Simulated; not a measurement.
# Pr3Mo: from a guess to a relaxed structure, part 3 of 3

Where does this trial cell of Pr3Mo go when cell and atoms are let free?

DFT PBE, scalar-relativistic, plane waves, PAW; 4f electrons in the core of a trivalent norm-conserving potential. The steps go on from the part before.

## (5) Full relaxation

The end of the coarse run is made exact in the group found at a tolerance of 0.06 Å and reduced to its primitive cell.

Input file input.yaml:

```yaml
crystal:
  lattice:
    - [5.567880703, 0.0, 0.0]
    - [0.0, 5.567880703, 0.0]
    - [0.0, 0.0, 5.567880703]
  atoms:
    - { symbol: Pr, position: [0.0, 0.5, 0.5] }
    - { symbol: Pr, position: [0.5, 0.0, 0.5] }
    - { symbol: Pr, position: [0.5, 0.5, 0.0] }
    - { symbol: Mo, position: [0.5, 0.5, 0.5] }
basis:
  ecutwfc: 660
kpoints:
  mp_grid: { grid: [8, 8, 8] }
hamiltonian:
  xc: pbe
  pseudopotentials:
    kind: paw
    paw: { Pr: "pseudopotentials/pbe/nc/lanthanide_3plus/Pr.nc.paw" }
scf:
  occupations: { method: gaussian, width: 0.1 }
output:
  forces: true
  stress: true
  eigenvalues: true
relax:
  adjacent_minimum: "off"
  f_tol: 0.01
  max_steps: 80
  cell: { stress_tol: 0.05 }
```

Command:

```
dft run input.yaml --threads 1 --pin off --max-ram 2560MiB --backend cpu --events-out ev --progress --plain --runs-dir out
```

Log:

```text
Warning: RAYON_NUM_THREADS=1 ignored (pool sized by the plan → 1); use --threads N
Pr: read from a norm-conserving record beside PAW files; such a site has no one-centre terms, and under a hybrid no exact exchange with its core (scaled_semilocal), whatever hamiltonian.pseudopotentials.frozen_core_exchange says
Engine: dft, x86_64-unknown-linux-gnu
Pseudopotentials: kind: paw
Pseudopotential: Pr, nc, valence charge 11, recommended cutoff 653.07327 eV (normal), <dir>
Pseudopotential: Mo, paw, valence charge 14, recommended cutoff 420 eV (normal), Mo.paw
Functional definition: PBE
  parameter kappa = 0.804
  parameter beta = 0.06672455060314922
  exchange = pbe_x(kappa = kappa, mu = beta*pi^2/3)
  correlation = pbe_c(beta = beta)
Crystal: 4 atoms, lattice volume = 172.612 Å³
Basis set: ecut = 660 eV, 6667 PW (Γ), exchange–correlation on 96×96×96 points (8 copies of the dense FFT grid, shifted against one another)
Bands: 29, of which v1, the nominal top of the filled ones, is band 24 counted from 1 (23 counted from 0)
Symmetry: 48 space group operations
Space group: Pm-3m (ITA 221), of the structure as read, at distance tolerance 5.6e-5 Å
k-points: 35 of 512
Non-local potential: Pr, projectors of the file, l = 0: 2, l = 1: 2, l = 2: 2, l = 3: 1
Non-local potential: Mo, projectors of the file, l = 0: 3, l = 1: 2, l = 2: 2, l = 3: 1
PAW form: soft (Blöchl's): semilocal exchange-correlation on the pseudo side does not see the compensation charge
PAW one-centre angular grid: Mo, 590 points (default); XC on 64 Gauss nodes
Initial density: superposition of atomic densities (chi_scale 0.1, normalization cell, long waves kept (reshape's long-wave potential 0.00 eV rms))
Initial wavefunctions: pseudopotential atomic-orbital guess
Functional: x = pbe(κ = 0.804, μ = 0.2195149727645171), c = pbe(β = 0.06672455060314922)
SCF iter   1: F=—  HF=-7963.256424 eV  |F-HF|=—  |Δ(HF+E_count)|=         —  Δρ=6.85e-2  dr2=1.34e1  ethr=3.10e-3  ⟨swp⟩=5.5  Hψ=3834  notcnv=0
preconditioner: auto → LDOS  [metal: Δε(μ)=0.011 eV  Ē_g=2.263 eV  σ=0.100 eV  W_gap=0.06  n_scr=26 (ndim 8)  ℏωp=10.9 eV  f_vac=0.021  D(μ)=7.46/eV (n_scr^D=80)  β→1.0]
SCF iter   2: F=—  HF=-7969.645741 eV  |F-HF|=—  |Δ(HF+E_count)|=    6.39e0  Δρ=1.37e-1  dr2=7.47e1  ethr=3.10e-3  ⟨swp⟩=4.2  Hψ=3316  notcnv=0  defer=6  recentre
SCF iter   3: F=—  HF=-7960.945391 eV  |F-HF|=—  |Δ(HF+E_count)|=    8.70e0  Δρ=2.89e-2  dr2=2.49e0  ethr=3.10e-3  ⟨swp⟩=4.2  Hψ=3110  notcnv=0  defer=15
SCF iter   4: F=—  HF=-7960.519789 eV  |F-HF|=—  |Δ(HF+E_count)|=   4.26e-1  Δρ=3.19e-3  dr2=2.56e-2  ethr=3.10e-3  ⟨swp⟩=3.0  Hψ=1986  notcnv=0  defer=7
SCF iter   5: F=—  HF=-7960.523602 eV  |F-HF|=—  |Δ(HF+E_count)|=   3.81e-3  Δρ=1.57e-3  dr2=1.29e-2  ethr=5.45e-5  ⟨swp⟩=2.4  Hψ=1623  notcnv=0  defer=7
SCF iter   6: F=—  HF=-7960.522686 eV  |F-HF|=—  |Δ(HF+E_count)|=   9.16e-4  Δρ=1.03e-3  dr2=3.28e-3  ethr=2.75e-5  ⟨swp⟩=1.0  Hψ=1009  notcnv=0  defer=7
SCF iter   7: F=—  HF=-7960.522418 eV  |F-HF|=—  |Δ(HF+E_count)|=   2.68e-4  Δρ=2.54e-4  dr2=1.02e-4  ethr=6.99e-6  ⟨swp⟩=2.0  Hψ=1180  notcnv=0  defer=7
SCF iter   8: F=—  HF=-7960.522409 eV  |F-HF|=—  |Δ(HF+E_count)|=   8.41e-6  Δρ=6.12e-5  dr2=7.60e-6  ethr=2.17e-7  ⟨swp⟩=2.0  Hψ=1842  notcnv=0  defer=7
SCF iter   9: F=—  HF=-7960.522590 eV  |F-HF|=—  |Δ(HF+E_count)|=   1.81e-4  Δρ=1.09e-5  dr2=2.33e-7  ethr=1.62e-8  ⟨swp⟩=3.0  Hψ=1950  notcnv=0  defer=7
SCF iter  10: F=-7960.522590 eV  HF=-7960.522590 eV  |F-HF|=4.19e-9  |Δ(HF+E_count)|=   6.53e-8  Δρ=2.85e-6  dr2=1.77e-8  ethr=2.13e-10  ⟨swp⟩=9.6  Hψ=4971  notcnv=0
SCF 1 converged in 10 iterations: F = -7960.522590 eV  dr2 = 1.77e-8
relax step   1: F+E_penalty+E_count = -7960.52258977 eV  Δ(F+E_penalty+E_count) = +0.000e0 eV  max|allowed force component| = 5.654e-30 eV/Å  Δτ_max = 0.0000 Å  P = +0.587 GPa  Ω = 172.612 Å³  (10 SCF iters, dr2 threshold 1.00e-7 eV, accepted)
Crystal: 4 atoms, lattice volume = 176.433 Å³
Basis set: ecut = 660 eV, 6859 PW (Γ), exchange–correlation on 96×96×96 points (8 copies of the dense FFT grid, shifted against one another)
Initial density: handed on by an earlier stage of this run
Initial wavefunctions: those handed on with the density
iter 1 solved again at ethr=1.53e-5 eV; its pass at ethr=3.10e-3 eV (dr2=7.20e-3 eV) is discarded
SCF iter   1: F=—  HF=-7960.527793 eV  |F-HF|=—  |Δ(HF+E_count)|=         —  Δρ=8.67e-4  dr2=4.97e-3  ethr=1.53e-5  ⟨swp⟩=2.2  Hψ=6113  notcnv=0
preconditioner: auto → LDOS  [metal: Δε(μ)=0.019 eV  Ē_g=2.302 eV  σ=0.100 eV  W_gap=0.11  n_scr=26 (ndim 8)  ℏωp=10.8 eV  f_vac=0.023  D(μ)=8.06/eV (n_scr^D=80)  β→1.0]
SCF iter   2: F=—  HF=-7960.527257 eV  |F-HF|=—  |Δ(HF+E_count)|=   5.36e-4  Δρ=6.04e-4  dr2=1.35e-3  ethr=1.06e-5  ⟨swp⟩=2.0  Hψ=1238  notcnv=0
SCF iter   3: F=—  HF=-7960.527266 eV  |F-HF|=—  |Δ(HF+E_count)|=   9.44e-6  Δρ=4.42e-4  dr2=9.41e-4  ethr=2.88e-6  ⟨swp⟩=2.0  Hψ=1264  notcnv=0
SCF iter   4: F=—  HF=-7960.527178 eV  |F-HF|=—  |Δ(HF+E_count)|=   8.80e-5  Δρ=5.21e-5  dr2=1.92e-5  ethr=2.00e-6  ⟨swp⟩=2.0  Hψ=1178  notcnv=0
SCF iter   5: F=—  HF=-7960.527364 eV  |F-HF|=—  |Δ(HF+E_count)|=   1.85e-4  Δρ=2.24e-5  dr2=1.86e-6  ethr=4.09e-8  ⟨swp⟩=2.3  Hψ=1410  notcnv=0
SCF iter   6: F=-7960.527363 eV  HF=-7960.527363 eV  |F-HF|=7.80e-9  |Δ(HF+E_count)|=   2.58e-7  Δρ=4.67e-6  dr2=6.57e-8  ethr=8.51e-10  ⟨swp⟩=7.5  Hψ=4888  notcnv=0
SCF 2 converged in 6 iterations: F = -7960.527363 eV  dr2 = 6.57e-8
relax step   2: F+E_penalty+E_count = -7960.52736326 eV  Δ(F+E_penalty+E_count) = -4.773e-3 eV  max|allowed force component| = 3.813e-30 eV/Å  Δτ_max = 0.0000 Å  P = -0.169 GPa  Ω = 176.433 Å³  energy of the carried Pulay correction = -5.056e-5 eV  (6 SCF iters, dr2 threshold 4.00e-7 eV, accepted)
Crystal: 4 atoms, lattice volume = 175.563 Å³
Basis set: ecut = 660 eV, 6763 PW (Γ), exchange–correlation on 96×96×96 points (8 copies of the dense FFT grid, shifted against one another)
iter 1 solved again at ethr=9.49e-7 eV; its pass at ethr=3.10e-3 eV (dr2=4.46e-4 eV) is discarded
SCF iter   1: F=—  HF=-7960.527696 eV  |F-HF|=—  |Δ(HF+E_count)|=         —  Δρ=1.87e-4  dr2=2.33e-4  ethr=9.49e-7  ⟨swp⟩=2.0  Hψ=5513  notcnv=0
preconditioner: auto → LDOS  [metal: Δε(μ)=0.022 eV  Ē_g=2.320 eV  σ=0.100 eV  W_gap=0.12  n_scr=26 (ndim 8)  ℏωp=10.9 eV  f_vac=0.021  D(μ)=7.91/eV (n_scr^D=80)  β→1.0]
SCF iter   2: F=—  HF=-7960.527665 eV  |F-HF|=—  |Δ(HF+E_count)|=   3.06e-5  Δρ=1.28e-4  dr2=5.74e-5  ethr=4.96e-7  ⟨swp⟩=2.0  Hψ=1237  notcnv=0
SCF iter   3: F=—  HF=-7960.527852 eV  |F-HF|=—  |Δ(HF+E_count)|=   1.87e-4  Δρ=1.00e-4  dr2=4.86e-5  ethr=1.22e-7  ⟨swp⟩=2.0  Hψ=1261  notcnv=0
SCF iter   4: F=—  HF=-7960.527848 eV  |F-HF|=—  |Δ(HF+E_count)|=   4.56e-6  Δρ=1.17e-5  dr2=6.59e-7  ethr=1.03e-7  ⟨swp⟩=2.0  Hψ=1194  notcnv=0
SCF iter   5: F=-7960.527848 eV  HF=-7960.527848 eV  |F-HF|=2.18e-8  |Δ(HF+E_count)|=   3.29e-8  Δρ=3.44e-6  dr2=5.57e-8  ethr=1.52e-10  ⟨swp⟩=4.4  Hψ=4516  notcnv=0
SCF 3 converged in 5 iterations: F = -7960.527848 eV  dr2 = 5.57e-8
relax step   3: F+E_penalty+E_count = -7960.52784782 eV  Δ(F+E_penalty+E_count) = -4.846e-4 eV  max|allowed force component| = 7.757e-30 eV/Å  Δτ_max = 0.0000 Å  P = -0.004 GPa  Ω = 175.563 Å³  energy of the carried Pulay correction = -3.915e-5 eV  (5 SCF iters, dr2 threshold 7.17e-8 eV, accepted)
Initial wavefunctions: pseudopotential atomic-orbital guess (no wavefunctions were taken with the density)
iter 1 solved again at ethr=1.17e-7 eV; its pass at ethr=3.10e-3 eV (dr2=5.52e-5 eV) is discarded
SCF iter   1: F=—  HF=-7960.527673 eV  |F-HF|=—  |Δ(HF+E_count)|=         —  Δρ=2.24e-5  dr2=6.10e-8  ethr=1.17e-7  ⟨swp⟩=4.8  Hψ=7518  notcnv=0
preconditioner: auto → LDOS  [metal: Δε(μ)=0.022 eV  Ē_g=2.319 eV  σ=0.100 eV  W_gap=0.12  n_scr=26 (ndim 8)  ℏωp=10.9 eV  f_vac=0.021  D(μ)=7.94/eV (n_scr^D=80)  β→1.0]
SCF iter   2: F=—  HF=-7960.527883 eV  |F-HF|=—  |Δ(HF+E_count)|=   2.10e-4  Δρ=1.95e-6  dr2=1.13e-8  ethr=1.30e-10  ⟨swp⟩=3.3  Hψ=2298  notcnv=0
SCF iter   3: F=—  HF=-7960.527883 eV  |F-HF|=—  |Δ(HF+E_count)|=   1.07e-9  Δρ=1.06e-6  dr2=4.72e-9  ethr=2.40e-11  ⟨swp⟩=3.0  Hψ=1905  notcnv=0
SCF iter   4: F=—  HF=-7960.527883 eV  |F-HF|=—  |Δ(HF+E_count)|=  1.56e-10  Δρ=9.68e-7  dr2=3.94e-9  ethr=1.00e-11  ⟨swp⟩=2.1  Hψ=1318  notcnv=0
SCF iter   5: F=—  HF=-7960.527883 eV  |F-HF|=—  |Δ(HF+E_count)|=  6.18e-10  Δρ=3.57e-7  dr2=4.97e-10  ethr=8.38e-12  ⟨swp⟩=1.5  Hψ=1043  notcnv=0
SCF iter   6: F=-7960.527883 eV  HF=-7960.527883 eV  |F-HF|=1.00e-11  |Δ(HF+E_count)|=  2.84e-10  Δρ=3.65e-8  dr2=3.32e-12  ethr=1.00e-12  ⟨swp⟩=4.3  Hψ=4245  notcnv=0
SCF 4 converged in 6 iterations: F = -7960.527883 eV  dr2 = 3.32e-12
relax step   4: F+E_penalty+E_count = -7960.52788296 eV  Δ(F+E_penalty+E_count) = -3.514e-5 eV  max|allowed force component| = 1.599e-29 eV/Å  Δτ_max = 0.0000 Å  P = -0.005 GPa  Ω = 175.563 Å³  stress off target by 4.56e-3 GPa  SCF on the basis re-selected at this cell (its energy is not comparable with the rows above)  (6 SCF iters)
basis re-selected at this cell: Δ(F+E_penalty+E_count) = -3.514e-5 eV, ΔP = -0.000 GPa vs the last step (what re-selecting the basis moved, of the pressure what is left beyond the Pulay correction that the steps carried, after the strain that the cell walked since its last selection, with what the two solves' SCF thresholds leave and, on support functions, any second-order correction that the steps lacked; it is no measure of the basis error at this ecutwfc). This SCF's stress stands 4.56e-3 GPa from its target on what of the cell is left free (relax.cell.stress_tol is 5.00e-2 GPa) and its largest allowed force component is 1.60e-29 eV/Å (relax.f_tol is 1.00e-2 eV/Å): within both
SCF converged after 6 iterations
Free energy (F): -7960.527883 eV
Harris-Foulkes:  -7960.527883 eV  (|F-HF|=1.00e-11)
Internal energy: -7960.488208 eV  (E = F + TS)
E sigma→0 (E₀):  -7960.508046 eV
Entropy (-TS):   -0.039675 eV (-9.919 meV/atom)
Fermi energy:    7.602243 eV
--- Per-component energies (eV) ---
  E_band       = -546.206448
  E_kinetic    = 1144.410387
  E_local      = -4187.962399  (includes V_loc(G=0)·N_el)
  E_nonlocal   = 334.994959
  E_hartree    = 1528.291258
  E_xc         = -880.135482
  E_vxc        = -747.860074  (∫ρ·V_xc dr)
  E_paw        = -3202.968016  (= ΣΔE_a)
  E_vpaw       = -146.371721  (= ΣTr[D̂ρ^β])
  E_aug_tail   = -0.000003  (compensation charges beyond the density's cutoff)
  E_ewald      = -2697.118912
  E_smearing   = -0.039675  (= −TS)
  E_closure    = -0.000000  (closes the sum)
  Σ components = -7960.527883   (vs F -7960.527883, Δ=0.00e0)
--- Forces (eV/Å), atoms counted from 1 ---
  atom   1  Pr     0.00000000    -0.00000000     0.00000000
  atom   2  Pr    -0.00000000    -0.00000000     0.00000000
  atom   3  Pr    -0.00000000    -0.00000000    -0.00000000
  atom   4  Mo     0.00000000     0.00000000     0.00000000
  max |Σ_I F_I| component: 3.48e-30 eV/Å
--- Stress (GPa, compression-positive) ---
       -0.004559       0.000000      -0.000000
        0.000000      -0.004559      -0.000000
       -0.000000      -0.000000      -0.004559
  P = ⅓ Tr σ = -0.0046 GPa (-0.046 kbar)
--- Band table (eV; the first three rows and the last of 35) ---
  k-point 0: bands = ["-52.4701", "-29.0999", "-29.0473", "-29.0473", "-26.7178", "-26.7178", "-26.7178", "-11.1906", "-11.1906", "-11.1906", "-11.0079", "-11.0079", "-11.0079", "-10.7985", "-10.7985", "-10.7985", "4.0185", "4.9430", "4.9430", "4.9430", "5.6248", "5.6248", "6.1347", "7.2369", "7.2369", "9.8292", "9.8292", "9.8292", "10.2699"]
  k-point 1: bands = ["-52.4701", "-29.1009", "-29.0542", "-29.0472", "-26.7178", "-26.7178", "-26.7052", "-11.1880", "-11.1833", "-11.1833", "-11.0111", "-11.0111", "-11.0089", "-10.8329", "-10.8045", "-10.8045", "4.1313", "4.9543", "5.0389", "5.0389", "5.6330", "5.7442", "6.2283", "7.2281", "7.3369", "9.6668", "9.6668", "9.7696", "10.0185"]
  k-point 2: bands = ["-52.4700", "-29.1051", "-29.0691", "-29.0472", "-26.7178", "-26.7178", "-26.6751", "-11.1780", "-11.1632", "-11.1632", "-11.0211", "-11.0211", "-11.0113", "-10.9188", "-10.8189", "-10.8189", "4.3936", "4.9822", "5.3032", "5.3032", "5.6516", "5.9938", "6.6277", "7.1854", "7.6250", "9.2347", "9.2347", "9.5028", "9.6292"]
  k-point 34: bands = ["-52.4696", "-29.1177", "-29.1177", "-29.1177", "-26.6331", "-26.6331", "-26.6331", "-11.4148", "-11.2275", "-11.2275", "-11.2275", "-10.9681", "-10.9681", "-10.8725", "-10.8725", "-10.8725", "6.3233", "6.3233", "6.3233", "6.8042", "7.0193", "7.0193", "7.0193", "8.3570", "8.3570", "8.5924", "8.5924", "8.5924", "8.7944"]
--- Relaxed structure (3 steps of the walk, 3 accepted, 1 SCFs on fresh bases) ---
  F+E_penalty+E_count = -7960.52788296 eV   max|allowed force component| = 1.599e-29 eV/Å   (the final SCF, on the basis selected at the relaxed cell)
  cell:  # Å, volume = 175.5634 Å³
    - [5.599440941873305, 3.2098832406453924e-35, 0.0]
    - [5.456801509097168e-34, 5.599440941873305, -3.209883240645393e-35]
    - [3.851859888774472e-34, -3.209883240645393e-35, 5.599440941873305]
  atoms:
    - { symbol: Pr, position: [1.0944436934885523e-46, 0.5, 0.5] }
    - { symbol: Pr, position: [0.5, 3.6052254983256104e-48, 0.5] }
    - { symbol: Pr, position: [0.5, 0.5, 9.83577413313928e-49] }
    - { symbol: Mo, position: [0.5, 0.5, 0.5] }
```

Wall time 3.1 min (1 thread of AMD EPYC (Zen 3), shared host); peak memory 0.64 GiB.

Relaxation path:

```
step  E - E(step 1) (eV/cell)  largest force component (eV/Å)  pressure (GPa)  volume (Å³)
   1                   0.0000                          0.0000            0.59       172.61
   2                  -0.0048                          0.0000           -0.17       176.43
   3                  -0.0053                          0.0000            0.00       175.56
   4                  -0.0053                          0.0000            0.00       175.56
```

Step 1 is the start. Step 4 repeats the geometry before it on a plane-wave basis chosen anew for that cell, so its energy need not be comparable with the rows above.

|  | before | after | change |
| --- | --- | --- | --- |
| a (Å) | 5.568 | 5.599 | +0.6 % |
| b (Å) | 5.568 | 5.599 | +0.6 % |
| c (Å) | 5.568 | 5.599 | +0.6 % |
| volume (Å³/atom) | 43.15 | 43.89 | +1.7 % |
| shortest distance (Å) | 2.784 | 2.800 | +0.6 % |
| space group (0.01 Å) | Pm-3m | Pm-3m | same |

Forces and stress were held to the start's 48 operations: a distortion of lower symmetry was not tested.

## (6) The same system, input altered

Input file input.yaml:

```yaml
crystal:
  lattice:
    - [5.5994409419, 0.0, 0.0]
    - [0.0, 5.5994409419, 0.0]
    - [0.0, 0.0, 5.5994409419]
  atoms:
    - { symbol: Pr, position: [0.0, 0.5, 0.5] }
    - { symbol: Pr, position: [0.5, 0.0, 0.5] }
    - { symbol: Pr, position: [0.5, 0.5, 0.0] }
    - { symbol: Mo, position: [0.5, 0.5, 0.5] }
basis:
  ecutwfc: 660
  ecutrho_ratio: 0
kpoints:
  mp_grid: { grid: [8, 8, 8] }
hamiltonian:
  xc: pbe
  pseudopotentials:
    kind: paw
    paw: { Pr: "pseudopotentials/pbe/nc/lanthanide_3plus/Pr.nc.paw" }
scf:
  occupations: { method: gaussian, width: 0.1 }
  max_iter: 50
output:
  forces: true
  eigenvalues: true
  stress: true
```

Command:

```
dft run input.yaml --threads 1 --pin off --max-ram 2560MiB --backend cpu --events-out ev --progress --plain --runs-dir out
```

Log:

```text
Error: invalid value for `basis.ecutrho_ratio`: must be in [1, 1024]; got 0
```

It took 0.15 s on 1 thread of AMD EPYC (Zen 3), shared host; peak memory 0.077 GiB.

## (7) Diagnosis

Nothing was computed: the input was turned down at the start. The line that matters: «invalid value for `basis.ecutrho_ratio`: must be in [1, 1024]; got 0»

The suspect setting: basis.ecutrho_ratio is 0. The number typed is not permitted for that setting.

The cure: delete basis.ecutrho_ratio (the default then holds).

## (8) What came out

The summary covers parts 1 to 3. Changes of volume or cell count from the first structure of part 1.

| quantity | value |
| --- | --- |
| symmetry at the end (tolerance 0.05 Å) | space group Pm-3m (No. 221) |
| conventional cell | a = 5.599 Å, b = 5.599 Å, c = 5.599 Å, α = 90.00°, β = 90.00°, γ = 90.00° |
| volume | 43.89 Å³/atom |
| energy over the elements | +0.80 eV/atom |
| gap on the mesh | none (metal) |

In words: The space group Pm-3m (No. 221) is kept, and the volume per atom grows by 40.0 % from the first guess. With a positive formation energy it can't be a ground state. No finished test with a distortion of lower symmetry is shown, so the end may be a saddle point. Spin-orbit coupling is left out for Pr. The lanthanide's 4f electrons sit in the core of its potential, so it is trivalent by construction and shows no f bands or moments. Other magnetic orders were not searched.

